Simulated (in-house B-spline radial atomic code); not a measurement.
# Cn³⁸⁺: excited configurations in jj coupling

How much energy does it take to promote electrons of Cn³⁸⁺ to other shells? Each configuration is solved by itself and compared with the reference.

Method: Dirac-Hartree-Fock, average of configuration, Fermi nucleus, basis-set limit. Code: in-house B-spline radial atomic code version 1.

**1. Starting point**

```
element       : copernicium (Z = 112)
charge        : +38
electrons     : 74
configuration : 1s2 2s2 2p6 3s2 3p6 3d10 4s2 4p6 4d10 4f14 5s2 5p6 5d-4 5d+2
Hamiltonian   : Dirac-Coulomb
nucleus       : Fermi, rms radius 6.072 fm
```

In configurations, a minus sign after the shell means j = l − 1/2 and a plus sign j = l + 1/2; the count of electrons follows.

The configuration is taken from the isoelectronic series, and need not be the lowest at this charge.

The run's settings:

```ini
Z = 112
electrons = 74.0
configuration = 1s2 2s2 2p6 3s2 3p6 3d10 4s2 4p6 4d10 4f14 5s2 5p6 5d-4 5d+2
hamiltonian = dirac
method = hf
spin_polarised = False
nucleus = fermi
rms_radius = 6.071585889341805
mass_number = 285
atomic_mass = 285.177227
speed_of_light = 137.035999084
```

From the earlier run of the reference: total energy -46641.548209 hartree. Levels, eight at most:

| orbital | occupation | energy (eV) | <r> (bohr) |
| --- | --- | --- | --- |
| 4d5/2 | 6 | -2770.21 | 0.2668 |
| 4f5/2 | 6 | -2269.04 | 0.2451 |
| 4f7/2 | 8 | -2230.75 | 0.2501 |
| 5s1/2 | 2 | -1950.85 | 0.4376 |
| 5p1/2 | 2 | -1836.73 | 0.4418 |
| 5p3/2 | 4 | -1577.71 | 0.5053 |
| 5d3/2 | 4 | -1404.89 | 0.5171 |
| 5d5/2 | 2 | -1363.58 | 0.5336 |

**2. Run with 1s2 2s2 2p6 3s2 3p6 3d10 4s2 4p6 4d10 4f14 5s2 5p6 5d-2 5d+3 7p+1**

Changes to the settings of step 1:

```diff
@@ -2,3 +2,3 @@
 electrons = 74.0
-configuration = 1s2 2s2 2p6 3s2 3p6 3d10 4s2 4p6 4d10 4f14 5s2 5p6 5d-4 5d+2
+configuration = 1s2 2s2 2p6 3s2 3p6 3d10 4s2 4p6 4d10 4f14 5s2 5p6 5d-2 5d+3 7p+1
 hamiltonian = dirac
```

Main fields of the result record, rounded:

```text
{
  "status": "converged",
  "scf [iteration, energy, orbital gradient]": [
    [1, -46351.2567134, 8.79],
    [2, -46582.9753115, 2.94],
    [3, -46608.3497161, 1.02],
    [4, -46611.3642587, 0.344],
    [5, -46611.704804, 0.109],
    [6, -46611.7494569, 0.00268],
    [7, -46611.749467, 0.000205],
    [8, -46611.7494671, 7.12e-06],
    [9, -46611.7494671, 1.23e-07]
  ],
  "energy [hartree]": {"total": -46611.7494671, "kinetic": 66726.9985725, "nuclear": -125641.700075, "coulomb": 12921.2886166, "exact_exchange": -618.336581242},
  "breit [hartree]": {"gaunt": 88.27224, "retardation": -8.902569, "frequency_dependence": -2.560324},
  "qed [hartree]": {"uehling": -30.97125, "wichmann_kroll": 1.957013},
  "recoil [hartree]": 0.043686,
  "orbitals [hartree, bohr; first row names the columns]": [
    ["name", "occ", "eps", "<r>"],
    ["1s1/2", 2.0, -7118.7653, 0.009823],
    ["2s1/2", 2.0, -1492.7945, 0.040265],
    ["2p1/2", 2.0, -1453.6451, 0.031271],
    ["2p3/2", 4.0, -1055.0129, 0.044624],
    ["3s1/2", 2.0, -438.23449, 0.10663],
    ["3p1/2", 2.0, -419.46187, 0.098624],
    ["3p3/2", 4.0, -322.21749, 0.12222],
    ["3d3/2", 4.0, -293.27298, 0.1043],
    ["3d5/2", 6.0, -276.73228, 0.11072],
    ["4s1/2", 2.0, -159.2852, 0.2279],
    ["4p1/2", 2.0, -150.10953, 0.22338],
    ["4p3/2", 4.0, -121.74756, 0.26444],
    ["4d3/2", 4.0, -107.51523, 0.25567],
    ["4d5/2", 6.0, -102.86253, 0.26653],
    ["4f5/2", 6.0, -84.401217, 0.24474],
    ["4f7/2", 8.0, -83.031383, 0.24976],
    ["5s1/2", 2.0, -72.506466, 0.43631],
    ["5p1/2", 2.0, -68.074036, 0.4399],
    ["5p3/2", 4.0, -58.800571, 0.50328],
    ["5d3/2", 2.0, -52.347189, 0.51424],
    ["5d5/2", 3.0, -50.857523, 0.53077],
    ["7p3/2", 1.0, -23.283351, 1.245]
  ],
  "sum_r [bohr^k]": {"-1": 1122.691, "1": 18.00214, "2": 7.857943},
  "energy_minus_base [hartree]": 29.7987418
}
```

It took 0.86 s on 1 thread, shared host.

energy_minus_base is the energy less that of the reference run.

**3. Configuration 1s2 2s2 2p6 3s2 3p6 3d10 4s2 4p6 4d10 4f14 5s2 5p6 5d-1 5d+5**

Changes to the settings of step 2:

```diff
@@ -2,3 +2,3 @@
 electrons = 74.0
-configuration = 1s2 2s2 2p6 3s2 3p6 3d10 4s2 4p6 4d10 4f14 5s2 5p6 5d-2 5d+3 7p+1
+configuration = 1s2 2s2 2p6 3s2 3p6 3d10 4s2 4p6 4d10 4f14 5s2 5p6 5d-1 5d+5
 hamiltonian = dirac
```

Main fields:

```text
{
  "status": "converged",
  "scf [iteration, energy, orbital gradient]": [
    [1, -46379.232515, 9.22],
    [2, -46608.6934771, 3.05],
    [3, -46633.8175463, 1.05],
    [4, -46636.8016474, 0.354],
    [5, -46637.1418034, 0.111],
    [6, -46637.1855313, 0.00257],
    [7, -46637.1855413, 0.000189],
    [8, -46637.1855414, 8.83e-06],
    [9, -46637.1855414, 1.81e-07]
  ],
  "energy [hartree]": {"total": -46637.1855414, "kinetic": 66747.0604959, "nuclear": -125753.394546, "coulomb": 12990.6166396, "exact_exchange": -621.468130528},
  "breit [hartree]": {"gaunt": 88.272, "retardation": -8.906318, "frequency_dependence": -2.558831},
  "qed [hartree]": {"uehling": -30.96979, "wichmann_kroll": 1.956913},
  "recoil [hartree]": 0.04367529,
  "orbitals [hartree, bohr; first row names the columns]": [
    ["name", "occ", "eps", "<r>"],
    ["1s1/2", 2.0, -7117.7474, 0.009823],
    ["2s1/2", 2.0, -1491.7431, 0.040265],
    ["2p1/2", 2.0, -1452.5738, 0.03127],
    ["2p3/2", 4.0, -1053.983, 0.044625],
    ["3s1/2", 2.0, -437.22311, 0.10664],
    ["3p1/2", 2.0, -418.43584, 0.098632],
    ["3p3/2", 4.0, -321.22347, 0.12224],
    ["3d3/2", 4.0, -292.22586, 0.10433],
    ["3d5/2", 6.0, -275.75056, 0.11072],
    ["4s1/2", 2.0, -158.36451, 0.22797],
    ["4p1/2", 2.0, -149.15416, 0.22349],
    ["4p3/2", 4.0, -120.85755, 0.26458],
    ["4d3/2", 4.0, -106.56231, 0.25589],
    ["4d5/2", 6.0, -102.01373, 0.26667],
    ["4f5/2", 6.0, -83.470918, 0.24497],
    ["4f7/2", 8.0, -82.138557, 0.25005],
    ["5s1/2", 2.0, -71.767838, 0.43743],
    ["5p1/2", 2.0, -67.183829, 0.44072],
    ["5p3/2", 4.0, -58.25974, 0.505],
    ["5d3/2", 1.0, -51.643712, 0.51644],
    ["5d5/2", 5.0, -50.207768, 0.53312]
  ],
  "sum_r [bohr^k]": {"-1": 1123.688, "1": 17.33582, "2": 6.50256},
  "energy_minus_base [hartree]": 4.36266749
}
```

Run time: 0.77 s. Hardware: 1 thread, shared host.

**4. Run with 1s2 2s2 2p6 3s2 3p6 3d10 4s2 4p6 4d10 4f14 5s2 5p6 5d-2 5d+4**

Changes to the settings of step 3:

```diff
@@ -2,3 +2,3 @@
 electrons = 74.0
-configuration = 1s2 2s2 2p6 3s2 3p6 3d10 4s2 4p6 4d10 4f14 5s2 5p6 5d-1 5d+5
+configuration = 1s2 2s2 2p6 3s2 3p6 3d10 4s2 4p6 4d10 4f14 5s2 5p6 5d-2 5d+4
 hamiltonian = dirac
```

Main fields:

```text
{
  "status": "converged",
  "scf [iteration, energy, orbital gradient]": [
    [1, -46380.9444147, 8.99],
    [2, -46609.8868096, 2.98],
    [3, -46635.2313161, 1.02],
    [4, -46638.2291951, 0.346],
    [5, -46638.5680673, 0.108],
    [6, -46638.6122667, 0.00259],
    [7, -46638.6122769, 0.000199],
    [8, -46638.612277, 8.07e-06],
    [9, -46638.612277, 1.77e-07]
  ],
  "energy [hartree]": {"total": -46638.612277, "kinetic": 66751.4549275, "nuclear": -125762.585425, "coulomb": 12993.2268833, "exact_exchange": -620.708663235},
  "breit [hartree]": {"gaunt": 88.28901, "retardation": -8.906221, "frequency_dependence": -2.557661},
  "qed [hartree]": {"uehling": -30.96955, "wichmann_kroll": 1.956898},
  "recoil [hartree]": 0.04367714,
  "orbitals [hartree, bohr; first row names the columns]": [
    ["name", "occ", "eps", "<r>"],
    ["1s1/2", 2.0, -7117.6634, 0.009823],
    ["2s1/2", 2.0, -1491.6716, 0.040265],
    ["2p1/2", 2.0, -1452.5188, 0.031271],
    ["2p3/2", 4.0, -1053.8981, 0.044625],
    ["3s1/2", 2.0, -437.17061, 0.10664],
    ["3p1/2", 2.0, -418.39047, 0.098633],
    ["3p3/2", 4.0, -321.16834, 0.12224],
    ["3d3/2", 4.0, -292.20084, 0.10432],
    ["3d5/2", 6.0, -275.68249, 0.11073],
    ["4s1/2", 2.0, -158.31864, 0.22798],
    ["4p1/2", 2.0, -149.13548, 0.22346],
    ["4p3/2", 4.0, -120.80712, 0.26461],
    ["4d3/2", 4.0, -106.56246, 0.25586],
    ["4d5/2", 6.0, -101.9438, 0.26673],
    ["4f5/2", 6.0, -83.442777, 0.24502],
    ["4f7/2", 8.0, -82.085563, 0.25006],
    ["5s1/2", 2.0, -71.742855, 0.43748],
    ["5p1/2", 2.0, -67.288966, 0.44108],
    ["5p3/2", 4.0, -58.166512, 0.50511],
    ["5d3/2", 2.0, -51.639014, 0.51656],
    ["5d5/2", 4.0, -50.175487, 0.53329]
  ],
  "sum_r [bohr^k]": {"-1": 1123.77, "1": 17.32197, "2": 6.485993},
  "energy_minus_base [hartree]": 2.93593188
}
```

Wall time 0.77 s (1 thread, shared host).

**5. Energies above the reference**

| net move | configuration | energy above the reference (eV) | largest <r> (bohr) |
| --- | --- | --- | --- |
| 2×5d3/2 → 2×5d5/2 | 1s2 2s2 2p6 3s2 3p6 3d10 4s2 4p6 4d10 4f14 5s2 5p6 5d-2 5d+4 | 79.891 | 0.533 |
| 3×5d3/2 → 3×5d5/2 | 1s2 2s2 2p6 3s2 3p6 3d10 4s2 4p6 4d10 4f14 5s2 5p6 5d-1 5d+5 | 118.71 | 0.533 |
| 2×5d3/2 → 5d5/2, 7p3/2 | 1s2 2s2 2p6 3s2 3p6 3d10 4s2 4p6 4d10 4f14 5s2 5p6 5d-2 5d+3 7p+1 | 810.87 | 1.25 |

The lowest of them is 2×5d3/2 → 2×5d5/2 at 79.891 eV and the highest 2×5d3/2 → 5d5/2, 7p3/2 at 810.87 eV. These are averages over configurations, without correlation, not spectroscopic levels.
